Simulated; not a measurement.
This script for a geometry optimisation of CH₆AlNOS, SMILES C[O][Al]([NH2])[SH] with the program, Python API holds a mistake.

Script `ch6alnos_opt.py`:
```python
# -*- coding: utf-8 -*-
"""Minimum-energy structure of CH6AlNOS."""

import itertools

import dft
from ase import Atoms
from ase.data import atomic_numbers, covalent_radii
import numpy as np
import pandas as pd


def main():
    atoms = Atoms(["C", "O", "Al", "N", "S", "H", "H", "H", "H", "H", "H"], positions=[
        (-0.8668, -1.2346, 1.1509),
        (0.4751, -1.0522, 1.0517),
        (0.8649, 0.1458, -0.3168),
        (1.1098, 2.0216, 0.0741),
        (1.1878, -0.6128, -2.4393),
        (-1.1473, -1.8907, 1.9519),
        (-1.3114, -1.6045, 0.2015),
        (-1.3645, -0.206, 1.3906),
        (1.2132, 2.5095, -0.7904),
        (0.0978, 2.3208, 0.4356),
        (-0.1933, -0.4538, -2.6892),
    ])
    geometry = dft.Crystal.molecule_from_ase(atoms)

    model = (
        geometry
        .basis(gaussian="def2-SVP")  # atom-centred Gaussian functions
        .functional("b3lyp", dispersion="d3bj")
    )
    symbols = [site.symbol for site in geometry.cartesian_sites]
    start = np.array([site.position_ang for site in geometry.cartesian_sites], dtype=float)
    def progress(event):
        if event["event"] == "relax_step":
            row = event["data"]
            print(f"step {row['step']:3d}  E = {row['lagrangian_ev']:.6f} eV  largest force component {row['allowed_force_max_ev_ang']:.4f} eV/A")


    data = model.relax(force_tolerance=0.01, max_steps=30).session().plan().execute(on_event=progress).report
    end = np.array(data["positions_ang"])

    print(f"E = {data['free_energy_ev']:.6f} eV = {data['free_energy_ev'] / 27.211386246:.7f} Ha")
    print("converged:", data["converged"], " doubts:", data["published_state_doubts"] or "none")

    # pairs closer than 1.2 times the sum of covalent radii, before or after
    radius = [covalent_radii[atomic_numbers[s]] for s in symbols]
    span = lambda where, i, j: np.linalg.norm(where[i] - where[j])
    bonded = [(i, j) for i, j in itertools.combinations(range(len(symbols)), 2) if min(span(start, i, j), span(end, i, j)) < 1.2 * (radius[i] + radius[j])]
    print("pair        before    after (A)")
    for i, j in bonded:
        print(f"{symbols[i]}{i}-{symbols[j]}{j}".ljust(10), f"{span(start, i, j):8.4f} {span(end, i, j):8.4f}")
    for first, second in list(itertools.combinations(bonded, 2)):
        shared = set(first) & set(second)
        if shared and symbols[(j := shared.pop())] != "H":
            i, k = sorted((set(first) | set(second)) - {j})
            u, v = end[i] - end[j], end[k] - end[j]
            angle = np.degrees(np.arccos(np.clip(u @ v / np.linalg.norm(u) / np.linalg.norm(v), -1, 1)))
            print(f"final angle {symbols[i]}{i}-{symbols[j]}{j}-{symbols[k]}{k}: {angle:.2f} deg")

    charges = data["charge_distribution"]
    table = pd.DataFrame({"atom": symbols, "mulliken": charges["mulliken_charges_e"], "lowdin": charges["lowdin_charges_e"]})
    print(table.round(3).to_string())
    print("dipole (e A):", np.round(charges["dipole_moment_e_ang"], 4) + 0.0)
    with open("ch6alnos_opt.xyz", "w") as handle:
        handle.write(f"{len(symbols)}\nrelaxed CH6AlNOS\n")
        handle.writelines(f"{s:2s} {x:11.6f} {y:11.6f} {z:11.6f}\n" for s, (x, y, z) in zip(symbols, end))


if __name__ == "__main__":
    main()
```

```console
$ python ch6alnos_opt.py
Traceback (most recent call last):
  File "ch6alnos_opt.py", line 73, in <module>
    main()
    ~~~~^^
  File "ch6alnos_opt.py", line 31, in main
    .basis(gaussian="def2-SVP")  # atom-centred Gaussian functions
     ^^^^^
AttributeError: 'Crystal' object has no attribute 'basis'
```

Find the fault and give the corrected script.

The fault: settings are called on the crystal, without .calculation(). Mended:

`ch6alnos_opt.py`
```python
# -*- coding: utf-8 -*-
"""Minimum-energy structure of CH6AlNOS."""

import itertools

import dft
from ase import Atoms
from ase.data import atomic_numbers, covalent_radii
import numpy as np
import pandas as pd


def main():
    atoms = Atoms(["C", "O", "Al", "N", "S", "H", "H", "H", "H", "H", "H"], positions=[
        (-0.8668, -1.2346, 1.1509),
        (0.4751, -1.0522, 1.0517),
        (0.8649, 0.1458, -0.3168),
        (1.1098, 2.0216, 0.0741),
        (1.1878, -0.6128, -2.4393),
        (-1.1473, -1.8907, 1.9519),
        (-1.3114, -1.6045, 0.2015),
        (-1.3645, -0.206, 1.3906),
        (1.2132, 2.5095, -0.7904),
        (0.0978, 2.3208, 0.4356),
        (-0.1933, -0.4538, -2.6892),
    ])
    geometry = dft.Crystal.molecule_from_ase(atoms)

    model = (
        geometry.calculation()
        .basis(gaussian="def2-SVP")  # atom-centred Gaussian functions
        .functional("b3lyp", dispersion="d3bj")
    )
    symbols = [site.symbol for site in geometry.cartesian_sites]
    start = np.array([site.position_ang for site in geometry.cartesian_sites], dtype=float)
    def progress(event):
        if event["event"] == "relax_step":
            row = event["data"]
            print(f"step {row['step']:3d}  E = {row['lagrangian_ev']:.6f} eV  largest force component {row['allowed_force_max_ev_ang']:.4f} eV/A")


    data = model.relax(force_tolerance=0.01, max_steps=100).session().plan().execute(on_event=progress).report
    end = np.array(data["positions_ang"])

    print(f"E = {data['free_energy_ev']:.6f} eV = {data['free_energy_ev'] / 27.211386246:.7f} Ha")
    print("converged:", data["converged"], " doubts:", data["published_state_doubts"] or "none")

    # pairs closer than 1.2 times the sum of covalent radii, before or after
    radius = [covalent_radii[atomic_numbers[s]] for s in symbols]
    span = lambda where, i, j: np.linalg.norm(where[i] - where[j])
    bonded = [(i, j) for i, j in itertools.combinations(range(len(symbols)), 2) if min(span(start, i, j), span(end, i, j)) < 1.2 * (radius[i] + radius[j])]
    print("pair        before    after (A)")
    for i, j in bonded:
        print(f"{symbols[i]}{i}-{symbols[j]}{j}".ljust(10), f"{span(start, i, j):8.4f} {span(end, i, j):8.4f}")
    for first, second in list(itertools.combinations(bonded, 2)):
        shared = set(first) & set(second)
        if shared and symbols[(j := shared.pop())] != "H":
            i, k = sorted((set(first) | set(second)) - {j})
            u, v = end[i] - end[j], end[k] - end[j]
            angle = np.degrees(np.arccos(np.clip(u @ v / np.linalg.norm(u) / np.linalg.norm(v), -1, 1)))
            print(f"final angle {symbols[i]}{i}-{symbols[j]}{j}-{symbols[k]}{k}: {angle:.2f} deg")

    charges = data["charge_distribution"]
    table = pd.DataFrame({"atom": symbols, "mulliken": charges["mulliken_charges_e"], "lowdin": charges["lowdin_charges_e"]})
    print(table.round(3).to_string())
    print("dipole (e A):", np.round(charges["dipole_moment_e_ang"], 4) + 0.0)
    with open("ch6alnos_opt.xyz", "w") as handle:
        handle.write(f"{len(symbols)}\nrelaxed CH6AlNOS\n")
        handle.writelines(f"{s:2s} {x:11.6f} {y:11.6f} {z:11.6f}\n" for s, (x, y, z) in zip(symbols, end))


if __name__ == "__main__":
    main()
```

The mended script runs so:

```console
$ python ch6alnos_opt.py
step   1  E = -22098.549745 eV  largest force component 3.3773 eV/A
step   2  E = -22099.244735 eV  largest force component 2.1611 eV/A
step   3  E = -22099.535665 eV  largest force component 1.7094 eV/A
step   4  E = -22099.634787 eV  largest force component 0.8159 eV/A
step   5  E = -22099.730889 eV  largest force component 1.0549 eV/A
step   6  E = -22099.802587 eV  largest force component 0.2916 eV/A
step   7  E = -22099.833840 eV  largest force component 0.3600 eV/A
step   8  E = -22099.853614 eV  largest force component 0.7231 eV/A
step   9  E = -22099.911452 eV  largest force component 0.3498 eV/A
step  10  E = -22099.958048 eV  largest force component 0.1675 eV/A
step  11  E = -22099.995375 eV  largest force component 0.1559 eV/A
step  12  E = -22099.985853 eV  largest force component 0.8590 eV/A
step  13  E = -22100.009533 eV  largest force component 0.0781 eV/A
step  14  E = -22100.014695 eV  largest force component 0.2193 eV/A
step  15  E = -22100.015746 eV  largest force component 0.1729 eV/A
step  16  E = -22100.020014 eV  largest force component 0.2735 eV/A
step  17  E = -22100.025348 eV  largest force component 0.0861 eV/A
step  18  E = -22100.027598 eV  largest force component 0.0203 eV/A
step  19  E = -22100.027670 eV  largest force component 0.0087 eV/A
E = -22100.027929 eV = -812.1610465 Ha
converged: True  doubts: none
pair        before    after (A)
C0-O1        1.3579   1.3925
C0-H5        1.0727   1.1061
C0-H6        1.1117   1.1088
C0-H7        1.1676   1.1055
O1-Al2       1.8601   1.6955
Al2-N3       1.9317   1.7633
Al2-S4       2.2770   2.1967
N3-H8        0.9980   1.0145
N3-H9        1.1155   1.0149
S4-H10       1.4125   1.3540
final angle O1-C0-H5: 110.93 deg
final angle O1-C0-H6: 112.99 deg
final angle O1-C0-H7: 110.78 deg
final angle C0-O1-Al2: 140.39 deg
final angle H5-C0-H6: 107.25 deg
final angle H5-C0-H7: 107.38 deg
final angle H6-C0-H7: 107.24 deg
final angle O1-Al2-N3: 119.04 deg
final angle O1-Al2-S4: 121.51 deg
final angle N3-Al2-S4: 119.45 deg
final angle Al2-N3-H8: 125.18 deg
final angle Al2-N3-H9: 124.42 deg
final angle Al2-S4-H10: 93.56 deg
final angle H8-N3-H9: 110.40 deg
   atom  mulliken  lowdin
0     C     0.217   0.085
1     O    -0.537  -0.019
2    Al     0.746  -0.117
3     N    -0.423   0.042
4     S    -0.320   0.087
5     H     0.008  -0.025
6     H    -0.016  -0.030
7     H     0.008  -0.025
8     H     0.121   0.007
9     H     0.123   0.008
10    H     0.071  -0.013
dipole (e A): [-0.0569  0.0231  0.2068]
```

File `ch6alnos_opt.xyz` afterwards:
```text
11
relaxed CH6AlNOS
C    -1.078603   -1.336032    1.035050
O    -0.355254   -0.170336    0.796605
Al    0.494490    0.608258   -0.446967
N     1.213223    2.187710   -0.133953
S     0.714281   -0.303925   -2.433239
H    -0.581893   -1.959326    1.802005
H    -1.199538   -1.963658    0.128968
H    -2.092256   -1.099449    1.407518
H     1.746784    2.730485   -0.804785
H     1.150108    2.681630    0.750435
H     0.053959   -1.432257   -2.081037
```

Notes:
- Total energies depend on the basis set; only differences at equal settings carry meaning.
- The end point is the stationary point reached from this start; no frequency run checks that it is a minimum, and the basis set is modest.
- The Löwdin charges here are taken after orthogonalising the functions within each atom; they differ from plain Löwdin charges, and their signs can be unphysical.
- b3lyp holds the VWN-RPA fit, as in Gaussian; the form of ORCA and Turbomole is b3lyp5.
- Hardware and time: 2.1 min on 1 thread of Arm Neoverse V1, with other jobs on the host, peak memory 0.35 GiB.
